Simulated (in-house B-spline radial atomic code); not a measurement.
# Excited states and polarisability of Pa⁸⁹⁺ by several methods

How far do the methods of linear response differ for Pa⁸⁹⁺? Each gives excitation energies, polarisability and C6.

The numbers are computed with in-house B-spline radial atomic code version 1 (linear response of a closed shell, each method with its own adiabatic kernel; spin-free one-electron X2C, finite nucleus; B-spline basis; no spin-orbit coupling, no double excitations; only terms of natural parity, (−1)^L, with L up to 3 are computed), except any that are marked as measured or tabulated.

### 1 The system

| Item | Value |
| --- | --- |
| element | protactinium (Z = 91) |
| charge | +89 |
| configuration | 1s2 |
| runs | TDHF; PBE; HSE06; B97-1; B3LYP; BP86 |

The outer shells:

Pa⁸⁹⁺
```
1s [↑↓]
```

Rows of excitations, here in order of energy, give L, multiplicity, 0 for full response or 1 for Tamm-Dancoff, hole, particle, weight of that channel, energy (hartree) and multipole strength; threshold is minus the highest occupied level of the method. polarisability lists the dipole (1), quadrupole (2) and octupole (3) values; f_sum adds the dipole strengths of the shells that respond, at most the outer three principal shells; real and imaginary give α at real and imaginary frequencies.

### 2 TDHF

The run's settings:

```ini
Z = 91
electrons = 2.0
configuration = 1s2
hamiltonian = x2c
method = hf
box_radius = 1.64
rms_radius = 5.699522479557397
intervals = 60
```

Started as:

```bash
> python run_td.py task.json out
```

The settings of every run stand in task.json; they run in order.

Results of the run (chosen fields of its result record, rounded):

```text
{
  "status": "converged",
  "c6 [hartree bohr^6]": 1.778643e-11,
  "f_sum": 1.41288,
  "imaginary [hartree, bohr^3]": {
    "u": [0.0, 25.6, 59.8, 102.0, 171.0, 256.0, 384.0, 598.0, 854.0, 1280.0, 2130.0, 4270.0],
    "alpha": [7.67881e-08, 7.67848e-08, 7.677e-08, 7.67355e-08, 7.66404e-08, 7.64581e-08, 7.60499e-08, 7.50239e-08, 7.32806e-08, 6.93636e-08, 5.94033e-08, 3.60274e-08]
  },
  "real [hartree, bohr^3]": {"omega": [357.0, 893.0, 1430.0, 1960.0, 2500.0, 2860.0, 3220.0], "alpha": [7.74388e-08, 8.10663e-08, 8.89135e-08, 1.03694e-07, 1.35012e-07, 1.81643e-07, 3.18079e-07]},
  "excitations": [
    [0, 3, 0, "1s", "2s", 1.0, 3453.93, 0.0],
    [0, 3, 1, "1s", "2s", 1.0, 3453.94, 0.0],
    [0, 1, 0, "1s", "2s", 1.0, 3462.06, 0.0],
    [0, 1, 1, "1s", "2s", 1.0, 3462.07, 0.0],
    [1, 3, 0, "1s", "2p", 1.0, 3569.24, 0.0],
    [1, 3, 1, "1s", "2p", 1.0, 3569.24, 0.0],
    [1, 1, 0, "1s", "2p", 1.0, 3572.44, 0.64158],
    [1, 1, 1, "1s", "2p", 1.0, 3572.45, 0.64222],
    [0, 3, 0, "1s", "3s", 1.0, 4141.13, 0.0],
    [0, 3, 1, "1s", "3s", 1.0, 4141.13, 0.0],
    [0, 1, 0, "1s", "3s", 1.0, 4143.23, 0.0],
    [0, 1, 1, "1s", "3s", 1.0, 4143.24, 0.0],
    [1, 3, 0, "1s", "3p", 1.0, 4175.04, 0.0],
    [1, 3, 1, "1s", "3p", 1.0, 4175.04, 0.0],
    "... 38 more rows left out ..."
  ],
  "polarisability [au]": {"1": 7.678807e-08, "2": 2.496643e-11, "3": 2.30382e-14},
  "threshold [hartree]": 4656.04,
  "highest [hartree]": ["1s", -4656.04],
  "lowest_empty [hartree]": -1176.981,
  "responding_from_n": 1,
  "orbital_gaps [hartree]": {"1s-2s": 3479.059, "1s-2p": 3594.226, "1s-3d": 4206.321, "1s-4f": 4405.898}
}
```

Run time: 0.2 s. Hardware: 1 thread of Arm Neoverse N1, shared host; peak memory 0.11 GiB.

Lowest ¹P state: 1s→2p ¹P at 97211.1 eV, oscillator strength 0.642. Without spin-orbit coupling the levels of so heavy an atom are a model. α = 7.679e-08 bohr³.

The same in eV, as far as full and Tamm-Dancoff orders agree and the box is not felt:

```csv
state,weight,full (eV),Tamm-Dancoff (eV),f
1s→2s ³S,1.00,93986.2,93986.5,-
1s→2s ¹S,1.00,94207.5,94207.7,-
1s→2p ³P,1.00,97123.9,97124.0,-
1s→2p ¹P,1.00,97211.1,97211.2,0.642
1s→3s ³S,1.00,112685.8,112685.9,-
1s→3s ¹S,1.00,112743.1,112743.2,-
1s→3p ³P,1.00,113608.7,113608.7,-
1s→3p ¹P,1.00,113634.0,113634.0,0.124
1s→3d ³D,1.00,114177.2,114177.2,-
1s→3d ¹D,1.00,114178.0,114178.0,-
1s→4s ³S,1.00,119022.7,119022.8,-
1s→4s ¹S,1.00,119045.4,119045.4,-
1s→4p ³P,1.00,119404.6,119404.6,-
1s→4p ¹P,1.00,119415.1,119415.1,0.0451
```

### 3 PBE

Settings: those of step 2 with these lines changed.

```diff
@@ -4,3 +4,3 @@
 hamiltonian = x2c
-method = hf
+method = pbe,pbe
 box_radius = 1.64
```

Results of the run:

```text
{
  "status": "converged",
  "c6 [hartree bohr^6]": 1.784977e-11,
  "f_sum": 1.41289,
  "excitations": [
    [0, 3, 0, "1s", "2s", 1.0, 3444.63, 0.0],
    [0, 3, 1, "1s", "2s", 1.0, 3444.63, 0.0],
    [0, 1, 0, "1s", "2s", 1.0, 3452.65, 0.0],
    [0, 1, 1, "1s", "2s", 1.0, 3452.66, 0.0],
    [1, 3, 0, "1s", "2p", 1.0, 3559.21, 0.0],
    [1, 3, 1, "1s", "2p", 1.0, 3559.21, 0.0],
    [1, 1, 0, "1s", "2p", 1.0, 3562.37, 0.63632],
    [1, 1, 1, "1s", "2p", 1.0, 3562.37, 0.63692],
    [0, 3, 0, "1s", "3s", 1.0, 4123.75, 0.0],
    [0, 3, 1, "1s", "3s", 1.0, 4123.75, 0.0],
    [0, 1, 0, "1s", "3s", 1.0, 4125.82, 0.0],
    [0, 1, 1, "1s", "3s", 1.0, 4125.82, 0.0],
    [1, 3, 0, "1s", "3p", 1.0, 4157.56, 0.0],
    [1, 3, 1, "1s", "3p", 1.0, 4157.56, 0.0],
    [1, 1, 0, "1s", "3p", 1.0, 4158.46, 0.12311],
    [1, 1, 1, "1s", "3p", 1.0, 4158.47, 0.12327],
    "... 36 more rows left out ..."
  ],
  "polarisability [au]": {"1": 7.699226e-08, "2": 2.51307e-11, "3": 2.326282e-14},
  "threshold [hartree]": 4629.388,
  "highest [hartree]": ["1s", -4629.388],
  "lowest_empty [hartree]": -1182.552,
  "orbital_gaps [hartree]": {"1s-2s": 3446.836, "1s-2p": 3561.182, "1s-3d": 4178.866, "1s-4f": 4379.197}
}
```

Run time: 0.2 s. Hardware: 1 thread of Arm Neoverse N1, shared host; peak memory 0.11 GiB.

The first dipole-allowed state is 1s→2p ¹P, 96936.9 eV (f = 0.636). Without spin-orbit coupling the levels of so heavy an atom are a model. α = 7.699e-08 bohr³.

### 4 HSE06

Settings: those of step 3 with these lines changed.

```diff
@@ -4,3 +4,3 @@
 hamiltonian = x2c
-method = pbe,pbe
+method = hse06
 box_radius = 1.64
```

Results of the run:

```text
{
  "status": "converged",
  "c6 [hartree bohr^6]": 1.783159e-11,
  "f_sum": 1.41288,
  "excitations": [
    [0, 3, 0, "1s", "2s", 1.0, 3447.08, 0.0],
    [0, 3, 1, "1s", "2s", 1.0, 3447.08, 0.0],
    [0, 1, 0, "1s", "2s", 1.0, 3455.12, 0.0],
    [0, 1, 1, "1s", "2s", 1.0, 3455.14, 0.0],
    [1, 3, 0, "1s", "2p", 1.0, 3561.84, 0.0],
    [1, 3, 1, "1s", "2p", 1.0, 3561.84, 0.0],
    [1, 1, 0, "1s", "2p", 1.0, 3565.01, 0.63763],
    [1, 1, 1, "1s", "2p", 1.0, 3565.01, 0.63824],
    [0, 3, 0, "1s", "3s", 1.0, 4128.23, 0.0],
    [0, 3, 1, "1s", "3s", 1.0, 4128.23, 0.0],
    [0, 1, 0, "1s", "3s", 1.0, 4130.31, 0.0],
    [0, 1, 1, "1s", "3s", 1.0, 4130.31, 0.0],
    [1, 3, 0, "1s", "3p", 1.0, 4162.06, 0.0],
    [1, 3, 1, "1s", "3p", 1.0, 4162.06, 0.0],
    [1, 1, 0, "1s", "3p", 1.0, 4162.97, 0.12342],
    [1, 1, 1, "1s", "3p", 1.0, 4162.97, 0.12357],
    "... 36 more rows left out ..."
  ],
  "polarisability [au]": {"1": 7.693491e-08, "2": 2.508714e-11, "3": 2.320328e-14},
  "threshold [hartree]": 4636.16,
  "highest [hartree]": ["1s", -4636.16],
  "lowest_empty [hartree]": -1181.176,
  "orbital_gaps [hartree]": {"1s-2s": 3454.983, "1s-2p": 3569.532, "1s-3d": 4185.828, "1s-4f": 4385.978}
}
```

Wall time 0.3 s (1 thread of Arm Neoverse N1, shared host); peak memory 0.11 GiB.

Lowest ¹P state: 1s→2p ¹P at 97008.7 eV, oscillator strength 0.638. Without spin-orbit coupling the levels of so heavy an atom are a model. α = 7.693e-08 bohr³.

### 5 B97-1

Settings: those of step 4 with these lines changed.

```diff
@@ -4,3 +4,3 @@
 hamiltonian = x2c
-method = hse06
+method = b97_1
 box_radius = 1.64
```

Results of the run:

```text
{
  "status": "converged",
  "c6 [hartree bohr^6]": 1.783584e-11,
  "f_sum": 1.41286,
  "excitations": [
    [0, 3, 0, "1s", "2s", 1.0, 3446.33, 0.0],
    [0, 3, 1, "1s", "2s", 1.0, 3446.33, 0.0],
    [0, 1, 0, "1s", "2s", 1.0, 3454.39, 0.0],
    [0, 1, 1, "1s", "2s", 1.0, 3454.41, 0.0],
    [1, 3, 0, "1s", "2p", 1.0, 3561.14, 0.0],
    [1, 3, 1, "1s", "2p", 1.0, 3561.14, 0.0],
    [1, 1, 0, "1s", "2p", 1.0, 3564.29, 0.63715],
    [1, 1, 1, "1s", "2p", 1.0, 3564.29, 0.63776],
    [0, 3, 0, "1s", "3s", 1.0, 4127.32, 0.0],
    [0, 3, 1, "1s", "3s", 1.0, 4127.32, 0.0],
    [0, 1, 0, "1s", "3s", 1.0, 4129.42, 0.0],
    [0, 1, 1, "1s", "3s", 1.0, 4129.42, 0.0],
    [1, 3, 0, "1s", "3p", 1.0, 4161.13, 0.0],
    [1, 3, 1, "1s", "3p", 1.0, 4161.14, 0.0],
    [1, 1, 0, "1s", "3p", 1.0, 4162.06, 0.12342],
    [1, 1, 1, "1s", "3p", 1.0, 4162.07, 0.12357],
    "... 36 more rows left out ..."
  ],
  "polarisability [au]": {"1": 7.694795e-08, "2": 2.509651e-11, "3": 2.321993e-14},
  "threshold [hartree]": 4634.887,
  "highest [hartree]": ["1s", -4634.887],
  "lowest_empty [hartree]": -1181.753,
  "orbital_gaps [hartree]": {"1s-2s": 3453.134, "1s-2p": 3567.823, "1s-3d": 4184.417, "1s-4f": 4384.701}
}
```

Wall time 0.2 s (1 thread of Arm Neoverse N1, shared host); peak memory 0.11 GiB.

The first dipole-allowed state is 1s→2p ¹P, 96989.3 eV (f = 0.637). Without spin-orbit coupling the levels of so heavy an atom are a model. α = 7.695e-08 bohr³.

### 6 B3LYP

Settings: those of step 5 with these lines changed.

```diff
@@ -4,3 +4,3 @@
 hamiltonian = x2c
-method = b97_1
+method = b3lyp
 box_radius = 1.64
```

Results of the run:

```text
{
  "status": "converged",
  "c6 [hartree bohr^6]": 1.78385e-11,
  "f_sum": 1.4129,
  "excitations": [
    [0, 3, 0, "1s", "2s", 1.0, 3438.11, 0.0],
    [0, 3, 1, "1s", "2s", 1.0, 3438.11, 0.0],
    [0, 1, 0, "1s", "2s", 1.0, 3451.99, 0.0],
    [0, 1, 1, "1s", "2s", 1.0, 3452.03, 0.0],
    [1, 3, 0, "1s", "2p", 1.0, 3554.53, 0.0],
    [1, 3, 1, "1s", "2p", 1.0, 3554.53, 0.0],
    [1, 1, 0, "1s", "2p", 1.0, 3562.51, 0.63204],
    [1, 1, 1, "1s", "2p", 1.0, 3562.53, 0.63272],
    [0, 3, 0, "1s", "3s", 1.0, 4107.69, 0.0],
    [0, 3, 1, "1s", "3s", 1.0, 4107.7, 0.0],
    [0, 1, 0, "1s", "3s", 1.0, 4117.88, 0.0],
    [0, 1, 1, "1s", "3s", 1.0, 4117.94, 0.0],
    "... 40 more rows left out ..."
  ],
  "polarisability [au]": {"1": 7.695463e-08, "2": 2.509688e-11, "3": 2.322608e-14},
  "threshold [hartree]": 4634.637,
  "highest [hartree]": ["1s", -4634.637],
  "lowest_empty [hartree]": -1188.943,
  "orbital_gaps [hartree]": {"1s-2s": 3445.695, "1s-2p": 3561.876, "1s-3d": 4156.572, "1s-4f": 4376.056}
}
```

It took 0.2 s on 1 thread of Arm Neoverse N1, shared host; peak memory 0.11 GiB.

Lowest ¹P state: 1s→2p ¹P at 96940.9 eV, oscillator strength 0.632. Without spin-orbit coupling the levels of so heavy an atom are a model. α = 7.695e-08 bohr³.

### 7 BP86

Settings: those of step 6 with these lines changed.

```diff
@@ -4,3 +4,3 @@
 hamiltonian = x2c
-method = b3lyp
+method = b88,p86
 box_radius = 1.64
```

Results of the run:

```text
{
  "status": "converged",
  "c6 [hartree bohr^6]": 1.784341e-11,
  "f_sum": 1.41284,
  "excitations": [
    [0, 3, 0, "1s", "2s", 1.0, 3445.23, 0.0],
    [0, 3, 1, "1s", "2s", 1.0, 3445.23, 0.0],
    [0, 1, 0, "1s", "2s", 1.0, 3453.16, 0.0],
    [0, 1, 1, "1s", "2s", 1.0, 3453.18, 0.0],
    [1, 3, 0, "1s", "2p", 1.0, 3559.74, 0.0],
    [1, 3, 1, "1s", "2p", 1.0, 3559.74, 0.0],
    [1, 1, 0, "1s", "2p", 1.0, 3562.81, 0.63611],
    [1, 1, 1, "1s", "2p", 1.0, 3562.81, 0.63664],
    [0, 3, 0, "1s", "3s", 1.0, 4123.85, 0.0],
    [0, 3, 1, "1s", "3s", 1.0, 4123.85, 0.0],
    [0, 1, 0, "1s", "3s", 1.0, 4125.91, 0.0],
    [0, 1, 1, "1s", "3s", 1.0, 4125.91, 0.0],
    [1, 3, 0, "1s", "3p", 1.0, 4157.61, 0.0],
    [1, 3, 1, "1s", "3p", 1.0, 4157.61, 0.0],
    [1, 1, 0, "1s", "3p", 1.0, 4158.5, 0.1234],
    [1, 1, 1, "1s", "3p", 1.0, 4158.5, 0.12353],
    "... 36 more rows left out ..."
  ],
  "polarisability [au]": {"1": 7.697394e-08, "2": 2.511728e-11, "3": 2.324625e-14},
  "threshold [hartree]": 4629.863,
  "highest [hartree]": ["1s", -4629.863],
  "lowest_empty [hartree]": -1182.51,
  "orbital_gaps [hartree]": {"1s-2s": 3447.353, "1s-2p": 3561.799, "1s-3d": 4178.825, "1s-4f": 4379.428}
}
```

Wall time 0.2 s (1 thread of Arm Neoverse N1, shared host); peak memory 0.11 GiB.

Lowest ¹P state: 1s→2p ¹P at 96949.0 eV, oscillator strength 0.636. Without spin-orbit coupling the levels of so heavy an atom are a model. α = 7.697e-08 bohr³.

### 8 All runs together

```csv
run,threshold (eV),1s→2p ¹P (eV),"1s→2p ³P, Tamm-Dancoff (eV)",α (bohr³),C6 (hartree bohr⁶),time
TDHF,126697.3,97211.1,97124.0,7.679e-08,1.779e-11,0.2 s
PBE,125972.1,96936.9,96851.1,7.699e-08,1.785e-11,0.2 s
HSE06,126156.3,97008.7,96922.6,7.693e-08,1.783e-11,0.3 s
B97-1,126121.7,96989.3,96903.5,7.695e-08,1.784e-11,0.2 s
B3LYP,126114.9,96940.9,96723.8,7.695e-08,1.784e-11,0.2 s
BP86,125985.0,96949.0,96865.4,7.697e-08,1.784e-11,0.2 s
```

**Reading.** α runs from 7.68e-08 (TDHF) to 7.70e-08 bohr³ (PBE). The semilocal functionals put the threshold at 125972.1 to 125985.0 eV, under Hartree-Fock's 126697.3 eV, through self-interaction. Spin-orbit coupling, absent here, splits and mixes these terms strongly in an ion this highly charged, so they need not match single real levels.
